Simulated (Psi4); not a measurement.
# RbF (SMILES [F][Rb]) at BP86/def2-TZVPD (core potential, sweep point 4)

What is the vertical electron affinity of RbF at BP86/def2-TZVPD (core potential, sweep point 4)? 

Program for the calculation: Psi4 1.11.

### Step 1. The system as given

RbF has 2 atoms, charge 0, and is taken as a singlet. SMILES: `[F][Rb]`. The shape is that of a PBE0-D4/def2-TZVP optimisation.

Bond lengths: F1–Rb2 2.340 Å.

### Step 2. The energy at BP86/def2-TZVPD (core potential, sweep point 4)

File calc.dat:

```
memory 1600 MB

molecule {
  F      0.000000     0.000000    -0.070970
  Rb     0.000000     0.000000     2.268560
  symmetry c1
}

set basis def2-TZVPD
set reference rks
set puream true
set scf_type pk
set dft_radial_points 99
set dft_spherical_points 590

E, wfn = energy('bp86', return_wfn=True)
```

Launch:

```
$ psi4 -i calc.dat -o calc.out -n 1
```

calc.out, cut to the lines that bear on the results:

```text
[...]
    !!!  WARNING: ECP capability is in beta. Please check occupations closely.  !!!
[...]
  Running in c1 symmetry.
[...]
  Nuclear repulsion =   18.321352606835564
[...]
  Multiplicity = 1
[...]
  Nalpha       = 9
  Nbeta        = 9
[...]
    Number of basis functions: 73
[...]
   @RKS iter   1:  -123.87731563650156   -5.42244e-01   9.80145e-03 DIIS/ADIIS
[...]
   @RKS iter   9:  -124.06837764573579   -2.05571e-08   7.08220e-07 DIIS
[...]
    Orbital Energies [Eh]
    ---------------------
    Doubly Occupied:
       1A    -24.064005     2A     -1.170618     3A     -0.844138
       4A     -0.576769     5A     -0.576769     6A     -0.560946
       7A     -0.169350     8A     -0.169350     9A     -0.168171
[...]
  @RKS Final Energy:  -124.06837764573579
   => Energetics <=
    Nuclear Repulsion Energy =             18.3213526068355641
    One-Electron Energy =                -217.9579836098197347
    Two-Electron Energy =                  89.8892578925725445
    DFT Exchange-Correlation Energy =     -14.3210045353241799
    Empirical Dispersion Energy =           0.0000000000000000
    VV10 Nonlocal Energy =                  0.0000000000000000
    Total Energy =                       -124.0683776457357936
[...]
 Multipole Moments:
 ------------------------------------------------------------------------------------
     Multipole            Electronic (a.u.)      Nuclear  (a.u.)        Total (a.u.)
 ------------------------------------------------------------------------------------
 L = 1.  Multiply by 2.5417464519 to convert [e a0] to [Debye]
 Dipole X            :         -0.0000000            0.0000000           -0.0000000
 Dipole Y            :          0.0000000            0.0000000            0.0000000
 Dipole Z            :         28.7082608          -25.2397745            3.4684863
 Magnitude           :                                                    3.4684863
[...]
```

It took 2.9 s on 1 thread of Intel Xeon 6975P-C (Granite Rapids), shared host; peak memory 0.46 GiB.

### Step 3. The doublet anion, same level

File input.dat:

```
memory 1600 mb

molecule molecule1 {
  -1 2
  F      0.000000     0.000000    -0.070970
  Rb     0.000000     0.000000     2.268560
  units angstrom
  symmetry c1
}

set {
  basis                def2-TZVPD
  reference            uks
  puream               true
  scf_type             pk
  dft_radial_points    99
  dft_spherical_points 590
  maxiter              100
}

e, wfn = energy('bp86', return_wfn=True)
print_variables()
```

Launch:

```
$ psi4 input.dat output.dat -n 1
```

output.dat, cut to the lines that bear on the results:

```text
[...]
    !!!  WARNING: ECP capability is in beta. Please check occupations closely.  !!!
[...]
  Running in c1 symmetry.
[...]
  Nuclear repulsion =   18.321352606835564
[...]
  Multiplicity = 2
[...]
  Nalpha       = 10
  Nbeta        = 9
[...]
    Number of basis functions: 73
[...]
   @UKS iter   1:  -123.84372045541761   -5.08649e-01   1.00628e-02 ADIIS/DIIS
[...]
   @UKS iter  10:  -124.08402175772406   -2.64951e-08   5.83981e-07 DIIS
[...]
   @S^2 Observed:                7.500618486E-01
[...]
    Orbital Energies [Eh]
    ---------------------
    Alpha Occupied:
       1A    -23.949869     2A     -1.019193     3A     -0.729801
       4A     -0.426273     5A     -0.426273     6A     -0.411127
       7A     -0.056151     8A     -0.056151     9A     -0.053027
      10A      0.033903
    Alpha Virtual:
      11A      0.060836    12A      0.060836    13A      0.072984
      14A      0.081516    15A      0.081518    16A      0.095636
      17A      0.095636    18A      0.102703    19A      0.110534
      20A      0.147260    21A      0.147260    22A      0.153981
      23A      0.162868    24A      0.162869    25A      0.194289
[...]
  @UKS Final Energy:  -124.08402175772406
   => Energetics <=
    Nuclear Repulsion Energy =             18.3213526068355641
    One-Electron Energy =                -220.3135608106302925
    Two-Electron Energy =                  92.3146666315755340
    DFT Exchange-Correlation Energy =     -14.4064801855048827
    Empirical Dispersion Energy =           0.0000000000000000
    VV10 Nonlocal Energy =                  0.0000000000000000
    Total Energy =                       -124.0840217577240594
[...]
 Multipole Moments:
 ------------------------------------------------------------------------------------
     Multipole            Electronic (a.u.)      Nuclear  (a.u.)        Total (a.u.)
 ------------------------------------------------------------------------------------
 L = 1.  Multiply by 2.5417464519 to convert [e a0] to [Debye]
 Dipole X            :          0.0000000            0.0000000            0.0000000
 Dipole Y            :         -0.0000000            0.0000000           -0.0000000
 Dipole Z            :         24.4477010          -25.2397745           -0.7920735
 Magnitude           :                                                    0.7920735
[...]
```

It took 4.2 s on 1 thread of Intel Xeon 6975P-C (Granite Rapids), shared host; peak memory 0.46 GiB.

### Step 4. Summary of results

At BP86/def2-TZVPD (core potential, sweep point 4):

```
                                         quantity          value
                        singlet RbF: total energy  -124.06838 Eh
                       singlet RbF: dipole moment         8.82 D
                         singlet RbF: HOMO energy       -4.58 eV
                         singlet RbF: LUMO energy       -1.37 eV
                       singlet RbF: HOMO–LUMO gap        3.21 eV
                      doublet anion: total energy  -124.08402 Eh
doublet anion: HOMO energy (highest over α and β)        0.92 eV
 doublet anion: LUMO energy (lowest over α and β)        1.42 eV
                              doublet anion: ⟨S²⟩          0.750
vertical electron affinity (to the doublet anion)       0.426 eV
```

In words: At fixed nuclei the extra electron is bound by 0.43 eV (41.1 kJ/mol). The HOMO (doublet anion) lies at positive energy, 0.92 eV, as semi-local functionals often give for anions; only total energies tell whether the electron is bound.
